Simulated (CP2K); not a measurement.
# CH2GeN (SMILES N#[C][GeH2]) at AM1, part 2 of 2

CP2K 2026.2.

### Step 3. The singlet cation at the same level

molecule.pdb reads:

```
HETATM    1 N    MOL A   1       1.591  -1.029   1.293  1.00  0.00           N
HETATM    2 C    MOL A   1       0.838  -0.536   0.570  1.00  0.00           C
HETATM    3 Ge   MOL A   1      -0.316   0.241  -0.740  1.00  0.00          GE
HETATM    4 H    MOL A   1      -1.659  -0.498  -0.696  1.00  0.00           H
HETATM    5 H    MOL A   1      -0.404   1.748  -0.469  1.00  0.00           H
END
```

calc.inp reads:

```
&GLOBAL
  PROJECT calc
  RUN_TYPE ENERGY
  PRINT_LEVEL MEDIUM
&END

&FORCE_EVAL
  METHOD QUICKSTEP
  &DFT
    CHARGE 1
    MULTIPLICITY 1
    &QS
      METHOD AM1
      EPS_DEFAULT 1.0E-10
      &SE
        &COULOMB
          CUTOFF [angstrom] 50
          RC_RANGE [angstrom] 0
        &END
        &EXCHANGE
          CUTOFF [angstrom] 50
          RC_RANGE [angstrom] 0
        &END
      &END
    &END
    &POISSON
      PERIODIC NONE
      POISSON_SOLVER ANALYTIC
    &END
    &SCF
      SCF_GUESS ATOMIC
      EPS_SCF 1.0E-06
      MAX_SCF 150
      ADDED_MOS 4
      &DIAGONALIZATION
        ALGORITHM STANDARD
      &END
      &MIXING
        METHOD DIRECT_P_MIXING
        ALPHA 0.4
      &END
    &END
    &PRINT
      &MOMENTS
        PERIODIC F
        REFERENCE COM
        MAX_MOMENT 1
      &END
      &MO ON
        ENERGIES T
        OCCUPATION_NUMBERS T
        NDIGITS 6
        &EACH
          QS_SCF 0
        &END
        ADD_LAST NUMERIC
      &END
      &HIRSHFELD OFF
      &END
    &END
  &END
  &SUBSYS
    &CELL
      ABC [angstrom] 19.2 18.8 18
      PERIODIC NONE
    &END
    &TOPOLOGY
      COORD_FILE_NAME molecule.pdb
      COORD_FILE_FORMAT PDB
      CONN_FILE_FORMAT OFF
      &CENTER_COORDINATES
      &END
    &END
  &END
&END
```

Started as:

```sh
$ OMP_NUM_THREADS=1 cp2k.psmp -i calc.inp > calc.out 2>&1
```

Log:

```text
CP2K| version string:                                       CP2K version 2026.2
 CP2K| Input file name                                                  calc.inp

 GLOBAL| Basis set file name                                           BASIS_SET
 GLOBAL| Potential file name                                           POTENTIAL
 GLOBAL| Coordinate file name                                       molecule.pdb
 GLOBAL| Method name                                                        CP2K
 GLOBAL| Project name                                                       calc
 GLOBAL| Run type                                                         ENERGY
 GLOBAL| FFT library                                                       FFTW3
 GLOBAL| Diagonalization library                                       ScaLAPACK
 GLOBAL| Global print level                                               MEDIUM
 GLOBAL| Total number of message passing processes                             1
 GLOBAL| Number of threads for this process                                    1
 GLOBAL| CPU model name                                                  UNKNOWN

 CELL| Volume [angstrom^3]:                                          6497.280000
 CELL| Vector a [angstrom]:      19.200     0.000     0.000   |a| =    19.200000
 CELL| Vector b [angstrom]:       0.000    18.800     0.000   |b| =    18.800000
 CELL| Vector c [angstrom]:       0.000     0.000    18.000   |c| =    18.000000
 CELL| Angle (b,c), alpha [degree]:                                    90.000000
 CELL| Angle (a,c), beta  [degree]:                                    90.000000
 CELL| Angle (a,b), gamma [degree]:                                    90.000000
 CELL| Numerically orthorhombic:                                             YES
 CELL| Periodicity                                                          NONE

                                   2008 - 2015

 SEMIEMPIRICAL|                             Coulomb Integral cutoff/taper values
 SEMIEMPIRICAL| Cutoff [a.u.]                                             94.486
 SEMIEMPIRICAL| Taper  [a.u.]                                             94.486
 SEMIEMPIRICAL| Range  [a.u.]                                              0.000

 SEMIEMPIRICAL|                            Exchange Integral cutoff/taper values
 SEMIEMPIRICAL| Cutoff [a.u.]                                             94.486
 SEMIEMPIRICAL| Taper  [a.u.]                                             94.486
 SEMIEMPIRICAL| Range  [a.u.]                                              0.000

 ATOMIC KIND INFORMATION

  1. Atomic kind: N                                     Number of atoms:       1

     Orbital Basis Set                                           Nitrogen_STO-6G

       Number of orbital shell sets:                                           2
       Number of orbital shells:                                               2
       Number of primitive Cartesian functions:                               12
       Number of Cartesian basis functions:                                    4
       Number of spherical basis functions:                                    4
       Norm type:                                                              2

     AE Potential information for                                       Nitrogen
       Gaussian exponent of the core charge distribution:               3.555556
       Electronic configuration (s p d ...):                       2   3   0   0

  2. Atomic kind: C                                     Number of atoms:       1

     Orbital Basis Set                                             Carbon_STO-6G

       Number of orbital shell sets:                                           2
       Number of orbital shells:                                               2
       Number of primitive Cartesian functions:                               12
       Number of Cartesian basis functions:                                    4
       Number of spherical basis functions:                                    4
       Norm type:                                                              2

     AE Potential information for                                         Carbon
       Gaussian exponent of the core charge distribution:               3.373250
       Electronic configuration (s p d ...):                       2   2   0   0

  3. Atomic kind: GE                                    Number of atoms:       1

     Orbital Basis Set                                          Germanium_STO-6G

       Number of orbital shell sets:                                           2
       Number of orbital shells:                                               2
       Number of primitive Cartesian functions:                               12
       Number of Cartesian basis functions:                                    4
       Number of spherical basis functions:                                    4
       Norm type:                                                              2

     AE Potential information for                                      Germanium
       Gaussian exponent of the core charge distribution:               1.343725
       Electronic configuration (s p d ...):                       2   2   0   0

  4. Atomic kind: H                                     Number of atoms:       2

     Orbital Basis Set                                           Hydrogen_STO-6G

       Number of orbital shell sets:                                           1
       Number of orbital shells:                                               1
       Number of primitive Cartesian functions:                                6
       Number of Cartesian basis functions:                                    1
       Number of spherical basis functions:                                    1
       Norm type:                                                              2

     AE Potential information for                                       Hydrogen
       Gaussian exponent of the core charge distribution:              12.500000
       Electronic configuration (s p d ...):                       1   0   0   0

 MOLECULE KIND INFORMATION

 All atoms are their own molecule, skipping detailed information

 TOTAL NUMBERS AND MAXIMUM NUMBERS

  Total number of            - Atomic kinds:                                   4
                             - Atoms:                                          5
                             - Shell sets:                                     8
                             - Shells:                                         8
                             - Primitive Cartesian functions:                 48
                             - Cartesian basis functions:                     14
                             - Spherical basis functions:                     14

  Maximum angular momentum of the orbital basis functions:                     1

 MODULE QUICKSTEP: ATOMIC COORDINATES IN ANGSTROM

   Atom Kind Element         X             Y             Z       Z(eff)     Mass
      1    1 N     7     11.225000      8.011500     10.016500   5.0000  14.0067
      2    2 C     6     10.472000      8.504500      9.293500   4.0000  12.0107
      3    3 GE   32      9.318000      9.281500      7.983500   4.0000  72.6400
      4    4 H     1      7.975000      8.542500      8.027500   1.0000   1.0079
      5    4 H     1      9.230000     10.788500      8.254500   1.0000   1.0079

 SCF PARAMETERS         Density guess:                                    ATOMIC
                        --------------------------------------------------------
                        max_scf:                                             150
                        max_scf_history:                                       0
                        max_diis:                                              4
                        --------------------------------------------------------
                        eps_scf:                                        1.00E-06
                        eps_scf_history:                                0.00E+00
                        eps_diis:                                       1.00E-01
                        eps_eigval:                                     1.00E-05
                        --------------------------------------------------------
                        level_shift [a.u.]:                             0.000000
                        added MOs                                         4    0
                        --------------------------------------------------------
                        Mixing method:                           DIRECT_P_MIXING
                        --------------------------------------------------------
                        No outer SCF

 PW_GRID| Information for grid number                                          1
 PW_GRID| Cutoff [a.u.]                                                      1.0
 PW_GRID| spherical cutoff:                                                   NO
 PW_GRID|   Bounds   1             -9       8                Points:          18
 PW_GRID|   Bounds   2             -7       7                Points:          15
 PW_GRID|   Bounds   3             -7       7                Points:          15
 PW_GRID| Volume element (a.u.^3)   10.83         Volume (a.u.^3)     43845.8193
 PW_GRID| Grid span                                                    FULLSPACE

 POISSON| Solver                                                        ANALYTIC
 POISSON| Periodicity                                                       NONE

 Extrapolation method: initial_guess

 Number of electrons:                                                         14
 Number of occupied orbitals:                                                  7
 Number of molecular orbitals:                                                11

 Number of orbital functions:                                                 14
 Number of independent orbital functions:                                     14

 SCF WAVEFUNCTION OPTIMIZATION

  Step     Update method      Time    Convergence         Total energy    Change
  ------------------------------------------------------------------------------
     1 P_Mix/Diag. 0.40E+00    0.0     0.80073871       -12.3341023100 -1.23E+01
     2 P_Mix/Diag. 0.40E+00    0.0     0.47816773       -13.4964958512 -1.16E+00
     3 P_Mix/Diag. 0.40E+00    0.0     0.29079213       -14.3658616198 -8.69E-01
     4 P_Mix/Diag. 0.40E+00    0.0     0.17544117       -14.9553316227 -5.89E-01
     5 P_Mix/Diag. 0.40E+00    0.0     0.10522885       -15.3349816488 -3.80E-01
     6 P_Mix/Diag. 0.40E+00    0.0     0.06267529       -15.5727424038 -2.38E-01
     7 DIIS/Diag.  0.45E-02    0.0     0.09191457       -15.7192922158 -1.47E-01
     8 DIIS/Diag.  0.22E-02    0.0     0.01621501       -15.9462636186 -2.27E-01
     9 DIIS/Diag.  0.28E-02    0.0     0.03132078       -15.9462153409  4.83E-05
    10 DIIS/Diag.  0.23E-02    0.0     0.02490636       -15.9462283917 -1.31E-05
    11 DIIS/Diag.  0.18E-02    0.0     0.01119122       -15.9462487877 -2.04E-05
    12 DIIS/Diag.  0.46E-04    0.0     0.00013328       -15.9462882665 -3.95E-05
    13 DIIS/Diag.  0.14E-04    0.0     0.00003308       -15.9462883062 -3.97E-08
    14 DIIS/Diag.  0.71E-05    0.0     0.00003434       -15.9462883085 -2.22E-09
    15 DIIS/Diag.  0.18E-05    0.0     0.00001140       -15.9462883091 -6.58E-10
    16 DIIS/Diag.  0.18E-06    0.0     0.00000116       -15.9462883091 -3.05E-11
    17 DIIS/Diag.  0.75E-07    0.0     0.00000015       -15.9462883091 -7.46E-13

  *** SCF run converged in    17 steps ***

  Core-core repulsion energy [eV]:                            523.88899488290667
  Core Hamiltonian energy [eV]:                              -653.05503585145584
  Two-electron integral energy [eV]:                         -609.50906259770488
  Electronic energy [eV]:                                    -957.80956715030811

  Total energy [eV]:                                         -433.92057226740161

  Atomic reference energy [eV]:                               445.43530635922519
  Heat of formation [kcal/mol]:                               265.53609733447234

 MO| EIGENVALUES AND OCCUPATION NUMBERS
 MO|
 MO|  Index      Eigenvalue [a.u.]        Eigenvalue [eV]             Occupation
 MO|      1              -1.522589             -41.431751               2.000000
 MO|      2              -0.937603             -25.513487               2.000000
 MO|      3              -0.762316             -20.743673               2.000000
 MO|      4              -0.697618             -18.983156               2.000000
 MO|      5              -0.683203             -18.590901               2.000000
 MO|      6              -0.659343             -17.941623               2.000000
 MO|      7              -0.656003             -17.850736               2.000000
 MO|      8              -0.324714              -8.835904               0.000000
 MO|      9              -0.211545              -5.756440               0.000000
 MO|     10              -0.201490              -5.482818               0.000000
 MO|     11              -0.182609              -4.969033               0.000000
 MO| Sum:                                                              14.000000
 MO| E(Fermi):           -0.656003 a.u.        -17.850736 eV
 MO| Band gap:            0.331289 a.u.          9.014832 eV

 POPULATION ANALYSIS

  # Atom   Element   Kind        Atomic population                    Net charge
       1      N         1                 4.835256                      0.164744
       2      C         2                 4.568399                     -0.568399
       3      GE        3                 2.431814                      1.568186
       4      H         4                 1.082307                     -0.082307
       5      H         4                 1.082224                     -0.082224
 # Total charge                          14.000000                      1.000000

 SE_DIPOLE| Dipole type                                             non-periodic
 SE_DIPOLE| Moment [a.u.]           0.82602956      -0.65097649       1.87752264
 SE_DIPOLE| Moment [Debye]          2.09955751      -1.65461704       4.77218609
 SE_DIPOLE| Derivative [a.u.]       0.00000000       0.00000000       0.00000000

 ENERGY| Total FORCE_EVAL ( QS ) energy [hartree]            -15.946288309142830

 MEMORY| Estimated peak process memory [MiB]                                 138

 -------------------------------------------------------------------------------
 ----                             MULTIGRID INFO                            ----
 -------------------------------------------------------------------------------
 total grid count     :          1806              cutoff [a.u.]            1.00

 -------------------------------------------------------------------------------
 -                                                                             -
 -                                T I M I N G                                  -
 -                                                                             -
 -------------------------------------------------------------------------------
 SUBROUTINE                       CALLS  ASD         SELF TIME        TOTAL TIME
                                MAXIMUM       AVERAGE  MAXIMUM  AVERAGE  MAXIMUM
 CP2K                                 1  1.0    0.003    0.003    0.031    0.031
 qs_energies                          1  2.0    0.000    0.000    0.023    0.023
 scf_env_do_scf                       1  3.0    0.000    0.000    0.022    0.022
 scf_env_do_scf_inner_loop           17  4.0    0.001    0.001    0.022    0.022
 qs_scf_new_mos                      17  5.0    0.000    0.000    0.015    0.015
 calculate_dm_sparse                 17  6.0    0.000    0.000    0.010    0.010
 cp_dbcsr_plus_fm_fm_t               17  7.0    0.000    0.000    0.009    0.009
 dbcsr_multiply_generic              17  8.0    0.000    0.000    0.007    0.007
 qs_ks_update_qs_env                 17  5.0    0.000    0.000    0.004    0.004
 rebuild_ks_matrix                   17  6.0    0.000    0.000    0.004    0.004
 build_se_fock_matrix                17  7.0    0.000    0.000    0.004    0.004
 make_m2s                            34  9.0    0.000    0.000    0.004    0.004
 qs_init_subsys                       1  2.0    0.001    0.001    0.003    0.003
 build_fock_matrix_coulomb           17  8.0    0.000    0.000    0.003    0.003
 dbcsr_finalize                     302 10.2    0.001    0.001    0.003    0.003
 -------------------------------------------------------------------------------

 -------------------------------------------------------------------------------
```

It took 0.26 s on 1 thread of Arm Neoverse V1, shared host.

### Step 4. Results

This closing draws on all 2 parts.

Level: AM1.

| quantity | value |
| --- | --- |
| doublet CH2GeN: total energy | -16.28113 Eh |
| doublet CH2GeN: dipole moment | 3.19 D |
| doublet CH2GeN: heat of formation | 55.4 kcal/mol |
| singlet cation: total energy | -15.94629 Eh |
| singlet cation: HOMO energy | -17.85 eV |
| singlet cation: LUMO energy | -8.84 eV |
| singlet cation: HOMO–LUMO gap | 9.01 eV |
| singlet cation: heat of formation | 265.5 kcal/mol |
| vertical ionisation energy (to the singlet cation) | 9.112 eV |

What this shows: The vertical ionisation energy comes to 9.11 eV (210 kcal/mol). Only the singlet of the ionised species was computed; a triplet could lie lower.
